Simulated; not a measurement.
# 4 H2O + 1 HCOOH in a periodic box: molecular dynamics

Purpose: to see how the packed molecules move, order and perhaps react. The start is relaxed first. Runs: 300 steps of 0.75 fs under a Langevin thermostat at 500 K; 200 steps of 2 fs under a Langevin thermostat and barostat at 500 K and 0 GPa. The molecules were packed at random to 1.072 g/cm³.

All numbers below are computed with an electronic-structure code (DFT LDA, plane waves, PAW, scalar-relativistic, no spin polarisation).

**1. The system as given**

The cell holds 17 atoms (CH10O6): a = 5.677 Å, b = 5.677 Å, c = 5.677 Å, α = 90.00°, β = 90.00°, γ = 90.00°.

The coordinates stand in the first input below.

**2. Preparing the start**

The input, input.yaml:

```yaml
crystal:
  lattice:
    - [5.677411, 0.0, 0.0]
    - [0.0, 5.677411, 0.0]
    - [0.0, 0.0, 5.677411]
  atoms:
    - { symbol: O, position: [0.1915365, 0.404804, 0.6788423] }
    - { symbol: H, position: [0.1227065, 0.5481937, 0.7405359] }
    - { symbol: H, position: [0.356021, 0.4442279, 0.6565967] }
    - { symbol: O, position: [0.8038707, 0.7148731, 0.5512876] }
    - { symbol: H, position: [0.7651293, 0.8562006, 0.4639382] }
    - { symbol: H, position: [0.845032, 0.601669, 0.4304784] }
    - { symbol: O, position: [0.5319102, 0.3910509, 0.0529465] }
    - { symbol: H, position: [0.6903288, 0.3279253, 0.048152] }
    - { symbol: H, position: [0.5548249, 0.5581461, 0.0786061] }
    - { symbol: O, position: [0.0504531, 0.6319186, 0.146701] }
    - { symbol: H, position: [0.1351338, 0.7178202, 0.0260594] }
    - { symbol: H, position: [0.0070078, 0.4856418, 0.070413] }
    - { symbol: O, position: [0.3540449, -0.0666651, 0.5411246] }
    - { symbol: C, position: [0.2197465, 0.0099047, 0.3603389] }
    - { symbol: O, position: [0.0469616, 0.1339148, 0.3796058] }
    - { symbol: H, position: [0.2827335, -0.0017889, 0.684355] }
    - { symbol: H, position: [0.2913419, -0.0574941, 0.1941718] }
basis:
  ecutwfc: 420.0
kpoints:
  mp_grid: { grid: [1, 1, 1] }
hamiltonian:
  xc: lda
scf:
  occupations: { method: fermi_dirac, width: 0.02 }
  lower_state_search: "off"
relax:
  f_tol: 0.3
  max_steps: 15
  adjacent_minimum: "off"
```

Run with:

```
dft run input.yaml --threads 1 --pin off --max-ram 3072MiB --backend cpu --events-out ev --progress --plain --runs-dir out
```

Log (excerpt; [...] marks lines left out):

```text
Warning: RAYON_NUM_THREADS=1 ignored (pool sized by the plan → 1); use --threads N
[...]
Pseudopotentials: kind: paw
Pseudopotential: O, paw, valence charge 6, recommended cutoff 420 eV (normal), O.paw
Pseudopotential: H, paw, valence charge 1, recommended cutoff 420 eV (normal), H.paw
Pseudopotential: C, paw, valence charge 4, recommended cutoff 420 eV (normal), C.paw
Functional definition: SPW92
[...]
Crystal: 17 atoms, lattice volume = 183.000 Å³
Basis set: ecut = 420 eV, 3695 PW (Γ)
Bands: 42, of which v1, the nominal top of the filled ones, is band 25 counted from 1 (24 counted from 0)
Symmetry: 1 space group operations
Space group: P1 (ITA 1), of the structure as read, at distance tolerance 5.7e-5 Å
k-points: 1
[...]
SCF iter   1: F=—  HF=-3728.837685 eV  |F-HF|=—  |Δ(HF+E_count)|=         —  Δρ=9.89e-3  dr2=1.21e-1  ethr=1.77e-3  ⟨swp⟩=6.0  Hψ=200  notcnv=0  defer=4
[...]
relax step   1: F+E_penalty+E_count = -3728.79245363 eV  Δ(F+E_penalty+E_count) = +0.000e0 eV  max|allowed force component| = 1.607e0 eV/Å  Δτ_max = 0.0000 Å  (6 SCF iters, dr2 threshold 1.00e-4 eV, accepted)
[...]
relax step   4: F+E_penalty+E_count = -3730.05639521 eV  Δ(F+E_penalty+E_count) = -3.563e-1 eV  max|allowed force component| = 1.454e0 eV/Å  Δτ_max = 0.1993 Å  (6 SCF iters, dr2 threshold 1.00e-4 eV, accepted)
[...]
relax step   5: F+E_penalty+E_count = -3730.31360457 eV  Δ(F+E_penalty+E_count) = -2.572e-1 eV  max|allowed force component| = 1.279e0 eV/Å  Δτ_max = 0.1986 Å  (7 SCF iters, dr2 threshold 1.00e-4 eV, accepted)
```

**3. More of the same log: start relaxed**

The log, continued:

```text
preconditioner: auto → Resta (q_TF=auto, 2.198 Å⁻¹)  ε∞=2.3  [insulator: Δε(μ)=4.772 eV  Ē_g=17.036 eV  σ=0.020 eV  W_gap=1.00  n_scr=26 (ndim 8)  ℏωp=19.4 eV  f_vac=0.270  D(μ)=0.00/eV (n_scr^D=0)  ε∞_Penn≈2.3]
relax step   6: F+E_penalty+E_count = -3730.50557870 eV  Δ(F+E_penalty+E_count) = -1.920e-1 eV  max|allowed force component| = 1.810e0 eV/Å  Δτ_max = 0.1949 Å  (7 SCF iters, dr2 threshold 1.00e-4 eV, accepted)
preconditioner: auto → Resta (q_TF=auto, 2.198 Å⁻¹)  ε∞=2.3  [insulator: Δε(μ)=4.757 eV  Ē_g=17.239 eV  σ=0.020 eV  W_gap=1.00  n_scr=26 (ndim 8)  ℏωp=19.4 eV  f_vac=0.281  D(μ)=0.00/eV (n_scr^D=0)  ε∞_Penn≈2.3]
relax step   7: F+E_penalty+E_count = -3730.73434367 eV  Δ(F+E_penalty+E_count) = -2.288e-1 eV  max|allowed force component| = 1.243e0 eV/Å  Δτ_max = 0.2000 Å  (7 SCF iters, dr2 threshold 1.00e-4 eV, accepted)
preconditioner: auto → Resta (q_TF=auto, 2.198 Å⁻¹)  ε∞=2.3  [insulator: Δε(μ)=4.621 eV  Ē_g=17.259 eV  σ=0.020 eV  W_gap=1.00  n_scr=26 (ndim 8)  ℏωp=19.4 eV  f_vac=0.286  D(μ)=0.00/eV (n_scr^D=0)  ε∞_Penn≈2.3]
relax step   8: F+E_penalty+E_count = -3730.83043819 eV  Δ(F+E_penalty+E_count) = -9.609e-2 eV  max|allowed force component| = 4.408e-1 eV/Å  Δτ_max = 0.1970 Å  (6 SCF iters, dr2 threshold 1.00e-4 eV, accepted)
preconditioner: auto → Resta (q_TF=auto, 2.198 Å⁻¹)  ε∞=2.3  [insulator: Δε(μ)=4.643 eV  Ē_g=17.312 eV  σ=0.020 eV  W_gap=1.00  n_scr=26 (ndim 8)  ℏωp=19.4 eV  f_vac=0.295  D(μ)=0.00/eV (n_scr^D=0)  ε∞_Penn≈2.3]
relax step   9: F+E_penalty+E_count = -3730.88382975 eV  Δ(F+E_penalty+E_count) = -5.339e-2 eV  max|allowed force component| = 3.494e-1 eV/Å  Δτ_max = 0.2000 Å  (9 SCF iters, accepted)
preconditioner: auto → Resta (q_TF=auto, 2.198 Å⁻¹)  ε∞=2.3  [insulator: Δε(μ)=4.598 eV  Ē_g=17.269 eV  σ=0.020 eV  W_gap=1.00  n_scr=26 (ndim 8)  ℏωp=19.4 eV  f_vac=0.295  D(μ)=0.00/eV (n_scr^D=0)  ε∞_Penn≈2.3]
relax step  10: F+E_penalty+E_count = -3730.90486034 eV  Δ(F+E_penalty+E_count) = -2.103e-2 eV  max|allowed force component| = 9.274e-1 eV/Å  Δτ_max = 0.1950 Å  (9 SCF iters, accepted)
preconditioner: auto → Resta (q_TF=auto, 2.198 Å⁻¹)  ε∞=2.3  [insulator: Δε(μ)=4.584 eV  Ē_g=17.307 eV  σ=0.020 eV  W_gap=1.00  n_scr=26 (ndim 8)  ℏωp=19.4 eV  f_vac=0.293  D(μ)=0.00/eV (n_scr^D=0)  ε∞_Penn≈2.3]
relax step  11: F+E_penalty+E_count = -3730.95029119 eV  Δ(F+E_penalty+E_count) = -4.543e-2 eV  max|allowed force component| = 2.375e-1 eV/Å  Δτ_max = 0.1691 Å  (6 SCF iters, dr2 threshold 1.00e-4 eV, accepted)
preconditioner: auto → Resta (q_TF=auto, 2.198 Å⁻¹)  ε∞=2.3  [insulator: Δε(μ)=4.519 eV  Ē_g=17.280 eV  σ=0.020 eV  W_gap=1.00  n_scr=26 (ndim 8)  ℏωp=19.4 eV  f_vac=0.294  D(μ)=0.00/eV (n_scr^D=0)  ε∞_Penn≈2.3]
relax step  12: F+E_penalty+E_count = -3730.95029494 eV  Δ(F+E_penalty+E_count) = -3.747e-6 eV  max|allowed force component| = 2.380e-1 eV/Å  Δτ_max = 0.0000 Å  (5 SCF iters, accepted)
preconditioner: auto → Resta (q_TF=auto, 2.198 Å⁻¹)  ε∞=2.3  [insulator: Δε(μ)=4.569 eV  Ē_g=17.282 eV  σ=0.020 eV  W_gap=1.00  n_scr=26 (ndim 8)  ℏωp=19.4 eV  f_vac=0.295  D(μ)=0.00/eV (n_scr^D=0)  ε∞_Penn≈2.3]
relax step  13: F+E_penalty+E_count = -3730.94968262 eV  Δ(F+E_penalty+E_count) = +6.123e-4 eV  max|allowed force component| = 1.225e0 eV/Å  Δτ_max = 0.1955 Å  (9 SCF iters, rejected (line search))
preconditioner: auto → Resta (q_TF=auto, 2.198 Å⁻¹)  ε∞=2.3  [insulator: Δε(μ)=4.536 eV  Ē_g=17.302 eV  σ=0.020 eV  W_gap=1.00  n_scr=26 (ndim 8)  ℏωp=19.4 eV  f_vac=0.295  D(μ)=0.00/eV (n_scr^D=0)  ε∞_Penn≈2.3]
relax step  14: F+E_penalty+E_count = -3730.97138891 eV  Δ(F+E_penalty+E_count) = -2.109e-2 eV  max|allowed force component| = 2.807e-1 eV/Å  Δτ_max = 0.0953 Å  (9 SCF iters, accepted)
Free energy (F): -3730.971389 eV
[...]
Harris-Foulkes:  -3730.971389 eV  (|F-HF|=2.26e-8)
Internal energy: -3730.971389 eV  (E = F + TS)
E sigma→0 (E₀):  -3730.971389 eV
Fermi energy:    -0.102681 eV
--- Per-component energies (eV) ---
  E_band       = -488.236660
  E_kinetic    = 1266.778265
  E_local      = -4244.463598  (includes V_loc(G=0)·N_el)
  E_nonlocal   = 346.751310
  E_hartree    = 1551.391457
  E_xc         = -561.084516
  E_vxc        = -721.120575  (∫ρ·V_xc dr)
  E_paw        = -983.337829  (= ΣΔE_a)
  E_vpaw       = -238.967823  (= ΣTr[D̂ρ^β])
  E_aug_tail   = 0.003932  (compensation charges beyond the density's cutoff)
  E_ewald      = -1107.654772
  E_core_change = 0.644361  (= ΣΔE_core)
  E_smearing   = -0.000000  (= −TS)
  E_closure    = -0.000000  (closes the sum)
  Σ components = -3730.971389   (vs F -3730.971389, Δ=0.00e0)
--- Forces (eV/Å), atoms counted from 1 ---
  atom   1  O      0.01733648     0.05072974    -0.00741590
  atom   2  H     -0.01640132    -0.02668086    -0.00072454
  atom   3  H     -0.03111349    -0.01678931    -0.00470575
  atom   4  O     -0.03151004     0.01504267     0.01641781
  atom   5  H      0.01798163    -0.05797554    -0.00187628
  atom   6  H      0.02155044    -0.01272493    -0.07691518
  atom   7  O      0.09928013     0.23155949     0.28071619
  atom   8  H     -0.05654200     0.03540985    -0.01775360
  atom   9  H     -0.04081163    -0.23872776    -0.23272216
  atom  10  O      0.02299737     0.02401778    -0.03054991
  atom  11  H      0.00854565    -0.02584083     0.04910305
  atom  12  H     -0.02773248     0.02049951     0.02653773
  atom  13  O     -0.02762540     0.03321763     0.02652928
  atom  14  C     -0.01505407     0.00975422    -0.05899499
  atom  15  O      0.02178540    -0.02190260    -0.00351389
  atom  16  H      0.03845495    -0.03016165     0.01475721
  atom  17  H     -0.00108806     0.01056830     0.02106077
  max |Σ_I F_I| component: 5.36e-5 eV/Å
--- Relaxed structure (14 steps of the walk, 13 accepted, 0 SCFs on fresh bases) ---
  F+E_penalty+E_count = -3730.97138891 eV   max|allowed force component| = 2.807e-1 eV/Å
  atoms:
    - { symbol: O, position: [0.16470732387448053, 0.37083334304340543, 0.7742937815823123] }
    - { symbol: H, position: [0.06794817755123118, 0.4852987716143919, 0.6689366272731473] }
    - { symbol: H, position: [0.32542403792889546, 0.424526397197021, 0.8144120150911417] }
    - { symbol: O, position: [0.8690080768575247, 0.6064562938686043, 0.5283270253950871] }
    - { symbol: H, position: [0.8140125155319289, 0.7640316750161876, 0.5689381139047208] }
    - { symbol: H, position: [0.9329114720870497, 0.6217203038227559, 0.3613398559004679] }
    - { symbol: O, position: [0.5806856117192047, 0.3448530518414887, 0.07353672364433546] }
    - { symbol: H, position: [0.7291251887843231, 0.2593739462624744, 0.10365144555296743] }
    - { symbol: H, position: [0.5804470130021128, 0.45990983418366665, 0.20304015423201305] }
    - { symbol: O, position: [0.0472768212755807, 0.6506747216274237, 0.117622542962466] }
    - { symbol: H, position: [-0.004142730108676533, 0.7901093134169005, 0.03255128473670148] }
    - { symbol: H, position: [0.06430917984000932, 0.5180928100419977, 0.002662663096204658] }
    - { symbol: O, position: [0.3154336848243472, 0.05619874069252046, 0.5036783986026047] }
    - { symbol: C, position: [0.20742407150806474, 0.0602529343577674, 0.30198633922529744] }
    - { symbol: O, position: [0.006696434627016394, 0.12991182204099544, 0.26872389073015] }
    - { symbol: H, position: [0.22826897616722777, 0.16866931947674224, 0.6236226633496451] }
    - { symbol: H, position: [0.31924714452967895, -0.010570678504343681, 0.1568296747207374] }
```

Wall time 11 s (1 thread of an Arm CPU, shared host); peak memory 0.28 GiB.

Relaxation path:

```csv
step,energy from step 1 (eV/cell),largest force component (eV/Å)
1,0.0000,1.6069
2,-0.5489,1.7179
3,-0.9076,1.7426
4,-1.2639,1.4544
5,-1.5212,1.2792
6,-1.7131,1.8103
7,-1.9419,1.2433
8,-2.0380,0.4408
9,-2.0914,0.3494
10,-2.1124,0.9274
11,-2.1578,0.2375
12,-2.1578,0.2380
13x,-2.1572,1.2247
14,-2.1789,0.2807
```

Step 1 is the start. Step 12 solves the same geometry again. 1 step was tried and not accepted (marked x).

Largest move: H16, 1.07 Å.

**4. Run 1**

300 steps of 0.75 fs under a Langevin thermostat at 500 K, from the relaxed start.

The input, input.yaml:

```yaml
crystal:
  lattice:
    - [5.677411, 0.0, 0.0]
    - [0.0, 5.677411, 0.0]
    - [0.0, 0.0, 5.677411]
  atoms:
    - { symbol: O, position: [0.16470732, 0.37083334, 0.77429378] }
    - { symbol: H, position: [0.06794818, 0.48529877, 0.66893663] }
    - { symbol: H, position: [0.32542404, 0.4245264, 0.81441202] }
    - { symbol: O, position: [0.86900808, 0.60645629, 0.52832703] }
    - { symbol: H, position: [0.81401252, 0.76403168, 0.56893811] }
    - { symbol: H, position: [0.93291147, 0.6217203, 0.36133986] }
    - { symbol: O, position: [0.58068561, 0.34485305, 0.07353672] }
    - { symbol: H, position: [0.72912519, 0.25937395, 0.10365145] }
    - { symbol: H, position: [0.58044701, 0.45990983, 0.20304015] }
    - { symbol: O, position: [0.04727682, 0.65067472, 0.11762254] }
    - { symbol: H, position: [-0.00414273, 0.79010931, 0.03255128] }
    - { symbol: H, position: [0.06430918, 0.51809281, 0.00266266] }
    - { symbol: O, position: [0.31543368, 0.05619874, 0.5036784] }
    - { symbol: C, position: [0.20742407, 0.06025293, 0.30198634] }
    - { symbol: O, position: [0.00669643, 0.12991182, 0.26872389] }
    - { symbol: H, position: [0.22826898, 0.16866932, 0.62362266] }
    - { symbol: H, position: [0.31924714, -0.01057068, 0.15682967] }
basis:
  ecutwfc: 420.0
kpoints:
  mp_grid: { grid: [1, 1, 1] }
hamiltonian:
  xc: lda
scf:
  occupations: { method: fermi_dirac, width: 0.02 }
  lower_state_search: "off"
md:
  timestep: 0.75
  n_steps: 300
  ensemble: nvt_langevin
  temperature: 500.0
  initial_velocities: maxwell_boltzmann
  seed: 442842
  friction: 0.02
```

Run with:

```
dft run input.yaml --threads 1 --pin off --max-ram 3072MiB --backend cpu --events-out ev --progress --plain --runs-dir out
```

Log (excerpt; [...] marks lines left out):

```text
Warning: md: disabling space-group detection — thermal motion breaks the input geometry's symmetry, so no spatial operation reduces the k-mesh or symmetrises the density; time reversal is kept, so that k and −k are solved as one point where they differ and the mesh holds both, and exact [...]
Warning: RAYON_NUM_THREADS=1 ignored (pool sized by the plan → 1); use --threads N
[...]
[... 3 set-up lines as earlier in the session ...]
[...]
md step     3: t =     2.25 fs  T =   287.4 K  F+E_penalty+E_count = -3730.61994724 eV  E_kin = 0.631430 eV  (8 SCF iters)
[...]
md step     6: t =     4.50 fs  T =   267.7 K  F+E_penalty+E_count = -3730.59433139 eV  E_kin = 0.588154 eV  (7 SCF iters)
[...]
md step     9: t =     6.75 fs  T =   244.2 K  F+E_penalty+E_count = -3730.40237686 eV  E_kin = 0.536505 eV  (8 SCF iters)
[...]
md step    11: t =     8.25 fs  T =   339.5 K  F+E_penalty+E_count = -3730.52296802 eV  E_kin = 0.745991 eV  (7 SCF iters)
md step    12: t =     9.00 fs  T =   393.2 K  F+E_penalty+E_count = -3730.59950150 eV  E_kin = 0.864059 eV  (7 SCF iters)
```

**5. The log goes on: dynamics from the start**

The log, continued (excerpt; [...] marks lines left out):

```text
md step    13: t =     9.75 fs  T =   446.3 K  F+E_penalty+E_count = -3730.60555333 eV  E_kin = 0.980608 eV  (7 SCF iters)
[...]
md step    29: t =    21.75 fs  T =   424.5 K  F+E_penalty+E_count = -3730.15180284 eV  E_kin = 0.932836 eV  (7 SCF iters)
[...]
md step    45: t =    33.75 fs  T =   495.0 K  F+E_penalty+E_count = -3730.32669280 eV  E_kin = 1.087650 eV  (7 SCF iters)
[...]
  atom   3  H      0.36415419    -0.23431454     0.60601002
  atom   4  O     -0.03281172    -0.80510244     0.00074398
  atom   5  H      0.28580046     0.40945648    -0.22453405
  atom   6  H     -0.19186378     0.56534080    -0.03753456
  atom   7  O      1.15555230    -1.57944887    -0.88054308
  atom   8  H     -0.70688527     2.01818200     1.21551630
[...]
--- MD trajectory: 300 steps, t = 0.0 → 225.0 fs ---
  final state: T = 426.4 K   F+E_penalty+E_count = -3730.54133367 eV   E_kin = 0.936918 eV
```

Run time: 2.3 min. Hardware: 1 thread of an Arm CPU, shared host; peak memory 0.28 GiB.

**6. What the atoms did**

The trajectory, every 22 steps (energies from step 0); msd is the mean square displacement from the start, the centre of mass held:

```csv
time (fs),T (K),potential energy change (meV/atom),msd H (Å²),msd O (Å²),msd C (Å²)
0.0,471,0.0,0.000,0.000,0.000
16.5,314,53.0,0.078,0.007,0.009
33.0,507,38.6,0.160,0.023,0.019
49.5,479,36.5,0.106,0.061,0.039
66.0,317,62.3,0.128,0.092,0.078
82.5,297,64.4,0.233,0.094,0.057
99.0,538,41.7,0.232,0.078,0.050
115.5,516,40.8,0.368,0.067,0.034
132.0,378,44.9,0.615,0.070,0.039
148.5,437,31.7,0.716,0.100,0.008
165.0,474,36.0,0.828,0.162,0.027
181.5,613,31.4,1.096,0.286,0.072
198.0,582,38.3,1.386,0.452,0.220
214.5,556,28.0,1.973,0.574,0.362
225.0,426,25.3,2.275,0.638,0.434
```

time (fs), T (K) and a bar:
```
      0.0        471 ##############
      9.8        446 ############
     19.5        491 ###############
     29.2        424 ###########
     39.0        331 ####
     48.8        495 ################
     58.5        345 #####
     68.2        278 
     78.0        328 ####
     87.8        401 #########
     97.5        465 #############
    107.2        515 #################
    117.8        428 ###########
    127.5        420 ##########
    137.2        362 ######
    147.0        388 ########
    156.8        415 ##########
    166.5        474 ##############
    176.2        563 #####################
    186.0        694 ##############################
    195.8        625 #########################
    205.5        468 ##############
    215.2        484 ###############
    225.0        426 ###########
```

Bonds that form or break, judged by distance (formed within 1.15 times the sum of covalent radii and held on average over 12 fs, broken when stretched by half; pairs already stretched at the start don't count as bonds):

```csv
time (fs),bond,event
153.8,O1–H16,forms
```

Pair distribution over the second half of the run:

```csv
r (Å),g H–H,g O–H,g O–O
0.68,0.00,0.00,0.00
0.84,0.00,0.97,0.00
1.00,0.00,10.74,0.00
1.16,0.00,1.80,0.00
1.32,0.05,0.92,0.00
1.48,1.61,0.68,0.00
1.64,1.84,0.41,0.00
1.80,0.77,0.38,0.00
1.96,0.97,0.86,0.00
2.12,1.08,0.77,0.31
2.28,0.87,0.49,1.11
2.44,1.09,0.68,1.90
2.60,1.06,0.79,1.35
2.76,0.74,1.11,0.98
```

First peaks of g(r) (not always the tallest), and, where a minimum follows, the mean number of second-named atoms round a first-named one up to the next minimum:

```csv
pair,peak (Å),height,minimum (Å),neighbours
H–H,1.56,2.4,1.80,1.0
O–H,1.00,10.7,1.64,1.9
O–O,2.44,1.9,-,-
```

[end of part 1 of 3]
